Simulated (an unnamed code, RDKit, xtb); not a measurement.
# C4H11AlSi: which of the isomers drawn lies lowest?

A sample of isomers of C4H11AlSi is drawn. Aim: find which of them has the lowest free energy at 298.15 K, then its properties. The sample is small against all isomers, and the most stable one of this formula need not be in it.

The funnel: GFN2-xTB relaxations, single points with a density functional, relaxations at PBE-D3(BJ)/def2-SVP, harmonic vibrations (at GFN2-xTB), and a last energy at a higher level. All values are calculated.

### 1 Drawing up candidates

Isomers were taken from a list of plausible structures; this is a sample, not all of them. That gives 5 candidates.

```
label                        SMILES     spin
 c215     [CH2]1C[SiH2]C[CH2][AlH]1  singlet
 c371         C=C[SiH2]C[CH2][AlH2]  singlet
 c489      C=C[CH2][AlH][CH2][SiH3]  singlet
 c541  [CH3][Al]1[CH2]C[SiH2][CH2]1  singlet
 c851      [SiH3][CH2][AlH][CH]1CC1  singlet
```

Candidates are built by distance geometry, with a force field where one applies, in up to four conformers (letters a to d).

**Question.** With final energies at CCSD(T)/def2-SVP + MP2/def2-TZVPP - MP2/def2-SVP, which structure will this search put lowest in free energy, and by what margin?

| quantity | value |
| --- | --- |
| lowest structure found | [CH3][Al]1[CH2]C[SiH2][CH2]1, singlet |
| next finalist | [CH2]1C[SiH2]C[CH2][AlH]1, singlet, 17.9 kcal/mol higher in G |
| share at equilibrium, among the finalists | 100.0 % |

The search ends on `[CH3][Al]1[CH2]C[SiH2][CH2]1`. Among the finalists first place is clear (17.9 kcal/mol); structures outside the list aren't covered. PBE-D3(BJ)/def2-SVP, HF/def2-SVP and MP2/def2-SVP already put its bonding pattern lowest among the structures in one piece. 4 minima inside the window were never screened. Lowest found is not proven lowest: the search is finite, and each finalist counts with one conformer. Only 5 drawn patterns were tried, so whole families of isomers are missing, and the result ranks this sample alone. The lowest isomer need not be the one that is made and kept in a bottle, which depends on barriers.
